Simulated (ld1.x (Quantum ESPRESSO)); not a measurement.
# Pseudopotential generation for fluorine: TM, PBE

Task: generate the file, and judge it by its errors in other configurations, its logarithmic derivatives, its ghosts and its cutoff.

Program: ld1.x (Quantum ESPRESSO) 7.5. Reference atom: PBE, scalar-relativistic, spherical and spin-unpolarised. All values are calculated.

### 1 Starting point

Typed settings, in words:

| Property | Result |
| --- | --- |
| element | fluorine (F, Z = 9) |
| type | norm-conserving Troullier–Martins (Kleinman–Bylander form) |
| frozen core | [He] |
| valence charge | 7 |
| reference configuration | 2s1.75 2p5.25 |
| partial waves | 2p (bound): rc 1.20 bohr; 3d channel at -0.1 Ry: rc 1.30 bohr; 2s (bound): rc 0.75 bohr |
| local potential | the s channel |
| core correction | a·sin(br)/r model core inside 0.60 bohr |

An earlier all-electron run gives the scale for the radii.

All-electron outer shells of the reference configuration (PBE, scalar-relativistic, ld1.x):

```json
{"shell": "1s", "level (eV)": "-663.53", "outermost node (bohr)": "–", "outermost maximum (bohr)": "0.11"}
{"shell": "2s", "level (eV)": "-30.02", "outermost node (bohr)": "0.24", "outermost maximum (bohr)": "0.76"}
{"shell": "2p", "level (eV)": "-11.22", "outermost node (bohr)": "–", "outermost maximum (bohr)": "0.71"}
```

### 2 Generating the potential

Input file F.in:

```
 &input
   title='F', zed=9., rel=1, dft='PBE', iswitch=3,
   config='[He] 2s1.75 2p5.25 3d-2',
   nld=3, rlderiv=1.40, eminld=-4.0, emaxld=5.0, deld=0.02
 /
 &inputp
   pseudotype=2, tm=.true., lloc=0,
   nlcc=.true., rcore=0.60,
   file_pseudopw='F.UPF', file_wfcaegen='ae.wfc', file_wfcncgen='nc.wfc', file_beta='beta', file_chi='chi'
 /
3
2P  2  1   5.25   0.00  1.20  1.20  0.0
3D  3  2  -2.00  -0.10  1.30  1.30  0.0
2S  1  0   1.75   0.00  0.75  0.75  0.0
 &test
   configts(1)='2s1.75 2p5.25'
 /
```

Launch:

```bash
ld1.x < F.in > F.out
```

Output in F.out (without the banner and most projector matrices):

```text
     Program LD1 v.7.5
     --------------------------- All-electron run ----------------------------

     F
     scalar relativistic calculation

     atomic number is  9.00
     dft =PBE   lsd =0 sic =0 latt =0  beta=0.20 tr2=1.0E-14
     Exchange-correlation= PBE
                           (   1   4   3   4   0   0   0)
     mesh =1105 r(mesh) =  99.76081 a.u. xmin = -7.00 dx = 0.01250
     1 Ry =  13.60569312 eV, c = 137.03599908

     n l     nl                  e(Ry)          e(Ha)          e(eV)
     1 0     1S 1( 2.00)       -48.7688       -24.3844      -663.5340
     2 0     2S 1( 1.75)        -2.2066        -1.1033       -30.0218
     2 1     2P 1( 5.25)        -0.8247        -0.4124       -11.2210

     final scf error:  7.0E-15 reached in  28 iterations

     Etot =    -199.143986 Ry,     -99.571993 Ha,   -2709.491965 eV

     Ekin =     198.976598 Ry,      99.488299 Ha,    2707.214524 eV
     Encl =    -476.980055 Ry,    -238.490028 Ha,   -6489.644255 eV
     Eh   =      99.247662 Ry,      49.623831 Ha,    1350.333236 eV
     Exc  =     -20.388191 Ry,     -10.194096 Ha,    -277.395470 eV

     normalization and overlap integrals

     s(1S/1S) =  1.000000  <r> =   0.1763  <r2> =    0.0420  r(max) =   0.1139
     s(2S/2S) =  1.000000  <r> =   1.0031  <r2> =    1.2272  r(max) =   0.7617
     s(2P/2P) =  1.000000  <r> =   1.1037  <r2> =    1.6332  r(max) =   0.7066

     ------------------------ End of All-electron run ------------------------

     --------------------- Generating NC pseudopotential ---------------------

      Generating local pot.: lloc=0, matching radius rcloc =   0.7500

      Computing core charge for nlcc:

       r > 0.60 : true rho core
       r < 0.60 : rho core = a sin(br)/r    a=   0.40  b=   4.68

      Integrated core pseudo-charge :   0.06

      Wfc   2P  rcut= 1.195  Using Troullier-Martins method

      Wfc   3D  rcut= 1.288  Using Troullier-Martins method

     ------------------- End of pseudopotential generation -------------------

     [... the all-electron block is printed once more ...]


     Computing logarithmic derivative in   1.39661
     Computing logarithmic derivative in   1.39661
     Computing the partial wave expansion
       no projector for channel:   0
     R is outside the sphere for l=    1 j= 0.00
     R is outside the sphere for l=    2 j= 0.00

     ---------------------- Testing the pseudopotential ----------------------

     F
     scalar relativistic calculation

     atomic number is  9.00   valence charge is  7.00
     dft =PBE   lsd =0 sic =0 latt =0  beta=0.20 tr2=1.0E-14
     mesh =1105 r(mesh) =  99.76081 xmin = -7.00 dx = 0.01250

     n l     nl             e AE (Ry)        e PS (Ry)    De AE-PS (Ry)
     1 0     2S   1( 1.75)       -2.20656       -2.20663        0.00007
     2 1     2P   1( 5.25)       -0.82473       -0.82474        0.00001

     eps = 7.4E-15  iter = 13

     Etot =    -199.143986 Ry,     -99.571993 Ha,   -2709.491965 eV
     Etotps =   -47.668018 Ry,     -23.834009 Ha,    -648.556422 eV

     Ekin =      35.169654 Ry,      17.584827 Ha,     478.507519 eV
     Encl =    -100.947710 Ry,     -50.473855 Ha,   -1373.463560 eV
     Ehrt =      42.024715 Ry,      21.012358 Ha,     571.775382 eV
     Ecxc =      -9.095732 Ry,      -4.547866 Ha,    -123.753744 eV
     (Ecc =      -0.047792 Ry,      -0.023896 Ha,      -0.650237 eV)
     Epseu=     -14.818945 Ry,      -7.409473 Ha,    -201.622019 eV

     ---------------------- End of pseudopotential test ----------------------
```

Wall time 1.9 s (1 thread, shared host). This counts the later configuration tests of the new file too.

Partial waves on a coarse radial grid (AE all-electron, PS pseudo):

| r (bohr) | 2p AE | 2p PS |
| --- | --- | --- |
| 0.065 | 0.0679 | 0.0278 |
| 0.130 | 0.2075 | 0.1077 |
| 0.195 | 0.3622 | 0.2292 |
| 0.260 | 0.5060 | 0.3767 |
| 0.325 | 0.6279 | 0.5316 |
| 0.390 | 0.7255 | 0.6758 |
| 0.455 | 0.7995 | 0.7949 |
| 0.520 | 0.8517 | 0.8806 |
| 0.585 | 0.8849 | 0.9316 |
| 0.650 | 0.9021 | 0.9518 |
| 0.715 | 0.9064 | 0.9489 |
| 0.780 | 0.9004 | 0.9308 |
| 0.845 | 0.8865 | 0.9047 |
| 0.910 | 0.8666 | 0.8754 |
| 0.975 | 0.8424 | 0.8455 |
| 1.040 | 0.8150 | 0.8157 |
| 1.105 | 0.7856 | 0.7856 |
| 1.170 | 0.7548 | 0.7548 |
| 1.235 | 0.7234 | 0.7234 |
| 1.300 | 0.6918 | 0.6918 |
| 1.365 | 0.6604 | 0.6604 |
| 1.430 | 0.6295 | 0.6295 |
| 1.495 | 0.5992 | 0.5992 |
| 1.560 | 0.5698 | 0.5698 |
| 1.625 | 0.5413 | 0.5413 |
| 1.690 | 0.5138 | 0.5138 |

### 3 Testing the new file in other configurations

Input file F.test.in:

```
 &input
   title='F', zed=9., rel=1, dft='PBE', iswitch=2,
   config='[He] 2s1.75 2p5.25 3d-2'
 /
 &test
   file_pseudo='F.UPF', nconf=8,
   configts(1)='2s1.75 2p5.25',
   configts(2)='2s2 2p5',
   configts(3)='2s2 2p4',
   configts(4)='2s2 2p3',
   configts(5)='2s2 2p1',
   configts(6)='2s2 2p5.3',
   configts(7)='2s1 2p5',
   configts(8)='2s1 2p6'
 /
```

Launch:

```bash
ld1.x < F.test.in > F.test.out
```

F.test.out, the pseudopotential blocks:

```text
     ---------------------- Testing the pseudopotential ----------------------

     F
     scalar relativistic calculation

     atomic number is  9.00   valence charge is  7.00
     dft =PBE   lsd =0 sic =0 latt =0  beta=0.20 tr2=1.0E-14
     mesh =1105 r(mesh) =  99.76081 xmin = -7.00 dx = 0.01250

     n l     nl             e AE (Ry)        e PS (Ry)    De AE-PS (Ry)
     1 0     2S   1( 1.75)       -2.20656       -2.20663        0.00007
     2 1     2P   1( 5.25)       -0.82473       -0.82474        0.00001

     eps = 8.8E-15  iter = 13

     Etot =    -199.143986 Ry,     -99.571993 Ha,   -2709.491965 eV
     Etotps =   -47.668018 Ry,     -23.834009 Ha,    -648.556422 eV

     Ekin =      35.169654 Ry,      17.584827 Ha,     478.507519 eV
     Encl =    -100.947710 Ry,     -50.473855 Ha,   -1373.463560 eV
     Ehrt =      42.024715 Ry,      21.012358 Ha,     571.775382 eV
     Ecxc =      -9.095732 Ry,      -4.547866 Ha,    -123.753744 eV
     (Ecc =      -0.047792 Ry,      -0.023896 Ha,      -0.650237 eV)
     Epseu=     -14.818945 Ry,      -7.409473 Ha,    -201.622019 eV

     ---------------------- End of pseudopotential test ----------------------

     ---------------------- Testing the pseudopotential ----------------------

     F
     [...]
     n l     nl             e AE (Ry)        e PS (Ry)    De AE-PS (Ry)
     1 0     2S   1( 2.00)       -2.19758       -2.19785        0.00027
     2 1     2P   1( 5.00)       -0.81670       -0.81626       -0.00044

     eps = 7.8E-15  iter = 18

     Etot =    -199.489330 Ry,     -99.744665 Ha,   -2714.190600 eV
     Etotps =   -48.013453 Ry,     -24.006726 Ha,    -653.256306 eV
     dEtot_ae =      -0.345343 Ry
     dEtot_ps =      -0.345435 Ry,   Delta E=       0.000092 Ry

     [...]
     ---------------------- End of pseudopotential test ----------------------

     ---------------------- Testing the pseudopotential ----------------------

     F
     [...]
     n l     nl             e AE (Ry)        e PS (Ry)    De AE-PS (Ry)
     1 0     2S   1( 2.00)       -3.48292       -3.48458        0.00166
     2 1     2P   1( 4.00)       -2.08065       -2.07795       -0.00270

     eps = 9.5E-15  iter = 22

     Etot =    -198.064175 Ry,     -99.032087 Ha,   -2694.800379 eV
     Etotps =   -46.589430 Ry,     -23.294715 Ha,    -633.881488 eV
     dEtot_ae =       1.079812 Ry
     dEtot_ps =       1.078588 Ry,   Delta E=       0.001224 Ry

     [...]
     ---------------------- End of pseudopotential test ----------------------

     ---------------------- Testing the pseudopotential ----------------------

     F
     [...]
     n l     nl             e AE (Ry)        e PS (Ry)    De AE-PS (Ry)
     1 0     2S   1( 2.00)       -4.99731       -4.99835        0.00104
     2 1     2P   1( 3.00)       -3.60167       -3.58914       -0.01254  !

     eps = 3.5E-15  iter = 19

     Etot =    -195.242940 Ry,     -97.621470 Ha,   -2656.415526 eV
     Etotps =   -43.774715 Ry,     -21.887358 Ha,    -595.585341 eV
     dEtot_ae =       3.901046 Ry
     dEtot_ps =       3.893303 Ry,   Delta E=       0.007744 Ry

     [...]
     ---------------------- End of pseudopotential test ----------------------

     ---------------------- Testing the pseudopotential ----------------------

     F
     [...]
     n l     nl             e AE (Ry)        e PS (Ry)    De AE-PS (Ry)
     1 0     2S   1( 2.00)       -8.57765       -8.54827       -0.02938  !
     2 1     2P   1( 1.00)       -7.29740       -7.20108       -0.09632  !

     eps = 9.3E-16  iter = 14

     Etot =    -184.479831 Ry,     -92.239915 Ha,   -2509.975963 eV
     Etotps =   -33.099665 Ry,     -16.549832 Ha,    -450.343884 eV
     dEtot_ae =      14.664156 Ry
     dEtot_ps =      14.568353 Ry,   Delta E=       0.095803 Ry

     [...]
     ---------------------- End of pseudopotential test ----------------------

     ---------------------- Testing the pseudopotential ----------------------

     F
     [...]
     n l     nl             e AE (Ry)        e PS (Ry)    De AE-PS (Ry)
     1 0     2S   1( 2.00)       -1.86725       -1.86720       -0.00005
     2 1     2P   1( 5.30)       -0.49676       -0.49646       -0.00031

     eps = 4.6E-15  iter = 18

     Etot =    -199.685554 Ry,     -99.842777 Ha,   -2716.860368 eV
     Etotps =   -48.209588 Ry,     -24.104794 Ha,    -655.924856 eV
     dEtot_ae =      -0.541568 Ry
     dEtot_ps =      -0.541570 Ry,   Delta E=       0.000002 Ry

     [...]
     ---------------------- End of pseudopotential test ----------------------

     ---------------------- Testing the pseudopotential ----------------------

     F
     [...]
     n l     nl             e AE (Ry)        e PS (Ry)    De AE-PS (Ry)
     1 0     2S   1( 1.00)       -3.49542       -3.49856        0.00314
     2 1     2P   1( 5.00)       -2.08974       -2.09213        0.00239

     eps = 4.4E-15  iter =  9

     Etot =    -196.660171 Ry,     -98.330085 Ha,   -2675.697933 eV
     Etotps =   -45.182931 Ry,     -22.591465 Ha,    -614.745089 eV
     dEtot_ae =       2.483816 Ry
     dEtot_ps =       2.485087 Ry,   Delta E=      -0.001272 Ry

     [...]
     ---------------------- End of pseudopotential test ----------------------

     ---------------------- Testing the pseudopotential ----------------------

     F
     [...]
     n l     nl             e AE (Ry)        e PS (Ry)    De AE-PS (Ry)
     1 0     2S   1( 1.00)       -2.23280       -2.23207       -0.00074
     2 1     2P   1( 6.00)       -0.84819       -0.84928        0.00109

     eps = 5.6E-15  iter = 14

     Etot =    -198.106554 Ry,     -99.053277 Ha,   -2695.376983 eV
     Etotps =   -46.631267 Ry,     -23.315633 Ha,    -634.450703 eV
     dEtot_ae =       1.037432 Ry
     dEtot_ps =       1.036751 Ry,   Delta E=       0.000681 Ry

     [...]
     ---------------------- End of pseudopotential test ----------------------
```

Excitation and ionisation energies from 2s1.75 2p5.25, with the error of the potential.

| valence configuration | charge | ΔE all-electron (eV) | error AE − PS (meV) |
| --- | --- | --- | --- |
| 2s2 2p5 | 0 | -4.699 | +1.3 |
| 2s2 2p4 | +1 | 14.692 | +17 |
| 2s2 2p3 | +2 | 53.076 | +105 |
| 2s2 2p1 | +4 | 199.516 | +1303 |
| 2s2 2p5.3 | -0.3 | -7.368 | 0.0 |
| 2s1 2p5 | +1 | 33.794 | -17 |
| 2s1 2p6 | 0 | 14.115 | +9.3 |

### 4 Does it scatter like the atom?

Taken from the files of the generation run. The phase is arctan(r·u′/u) with u = r·R, unwrapped, with energies in Ry. A pole is an energy at which the radial function vanishes at the test radius. The pseudo phase is shifted by a multiple of π to meet the all-electron one at the reference energy. Levels narrower than the energy grid can be missing from the poles. The last column is the largest difference on the grid between −1 and +1 Ry.

| channel | radius (bohr) | reference (Ry) | poles AE | poles PS | window around the reference with phases within 0.05 rad (Ry) | largest difference near zero (rad) |
| --- | --- | --- | --- | --- | --- | --- |
| s | 1.40 | -2.21 | -0.33 | -0.33 | the whole range | 0.001 |
| p | 1.40 | -0.82 | 0.86 | 0.88 | the whole range | 0.002 |
| d | 1.40 | -0.10 | none | none | the whole range | 0.000 |

Phases (rad) along the scan:

```
E (Ry)    p AE    p PS    s AE    s PS
 -4.00   1.144   1.145   0.839   0.839
 -3.52   1.095   1.096   0.580   0.579
 -3.04   1.026   1.027   0.070   0.070
 -2.56   0.916   0.918  -0.622  -0.622
 -2.08   0.723   0.725  -1.081  -1.081
 -1.60   0.331   0.333  -1.314  -1.314
 -1.12  -0.378  -0.378  -1.446  -1.446
 -0.64  -0.992  -0.992  -1.530  -1.530
 -0.16  -1.300  -1.299  -1.590  -1.590
  0.32  -1.461  -1.460  -1.636  -1.637
  0.80  -1.560  -1.558  -1.675  -1.675
  1.28  -1.630  -1.627  -1.708  -1.709
  1.76  -1.685  -1.681  -1.740  -1.741
  2.24  -1.731  -1.726  -1.770  -1.772
  2.72  -1.775  -1.768  -1.800  -1.803
  3.20  -1.817  -1.808  -1.833  -1.836
  3.68  -1.862  -1.850  -1.867  -1.871
  4.16  -1.912  -1.895  -1.907  -1.912
  4.64  -1.970  -1.947  -1.952  -1.959
```

### 5 Cutoff and ghost test in a Bessel basis

This step uses the generator's waves and projectors in a separate script. Basis: spherical Bessel functions vanishing at 20 bohr, q² up to the cutoff; potential fixed at the reference.

All-electron valence levels (Ry): 2p -0.8247, 2s -2.2066. The lowest levels of each channel (Ry) by cutoff; the last column sums, over occupied levels, occupation times the distance from the level at 400 Ry. A positive value at high cutoff is not a bound level.

| cutoff (Ry) | p #1 | d #1 | s #1 | f #1 | Σ f·Δε (mRy) |
| --- | --- | --- | --- | --- | --- |
| 8 | -0.0125 | 0.0806 | -1.8994 | 0.1213 | 4801.7 |
| 15 | -0.1317 | 0.0806 | -1.9679 | 0.1213 | 4056.4 |
| 25 | -0.3316 | 0.0806 | -1.9858 | 0.1213 | 2975.3 |
| 40 | -0.5878 | 0.0806 | -2.0815 | 0.1213 | 1462.9 |
| 55 | -0.7452 | 0.0806 | -2.1512 | 0.1213 | 514.5 |
| 70 | -0.8052 | 0.0806 | -2.1849 | 0.1213 | 140.5 |
| 100 | -0.8242 | 0.0806 | -2.2011 | 0.1213 | 12.7 |
| 140 | -0.8244 | 0.0806 | -2.2019 | 0.1213 | 9.9 |
| 200 | -0.8247 | 0.0806 | -2.2052 | 0.1213 | 2.4 |
| 230 | -0.8247 | 0.0806 | -2.2061 | 0.1213 | 0.9 |
| 300 | -0.8247 | 0.0806 | -2.2065 | 0.1213 | 0.2 |
| 400 | -0.8247 | 0.0806 | -2.2066 | 0.1213 | 0.0 |

The sum stays within 10 mRy from 140 Ry and within 1 mRy from 230 Ry. The sum leaves out empty levels, which can need more. Ghost test: no level below the all-electron spectrum of its channel (p, d, s, f tested).

### 6 Outcome

| quantity | value |
| --- | --- |
| cutoffs for 10 and 1 mRy, occupied levels | 140 Ry and 230 Ry |
| bound ghosts | none found |
| largest test error (AE − PS) | +1303 meV, for 2s2 2p1 |
| largest phase difference near zero energy, channels read | 0.002 rad |

**Reading.** By total energies transferability is poor: the largest error is 1303 meV on 199.5 eV, for 2s2 2p1. That test lies far up in energy; among those under 40 eV, nearer to bonding, the largest error is 17 meV. By its cutoff, 140 Ry for the looser tolerance, it is very hard. The slowest occupied level is 2s: taken alone it needs 230 Ry to come within 1 mRy, against 100 Ry for 2p. No bound ghost shows below the valence levels. Near zero energy the phases of the channels with partial waves agree within 0.002 rad. All of this concerns the isolated atom, not yet a solid.
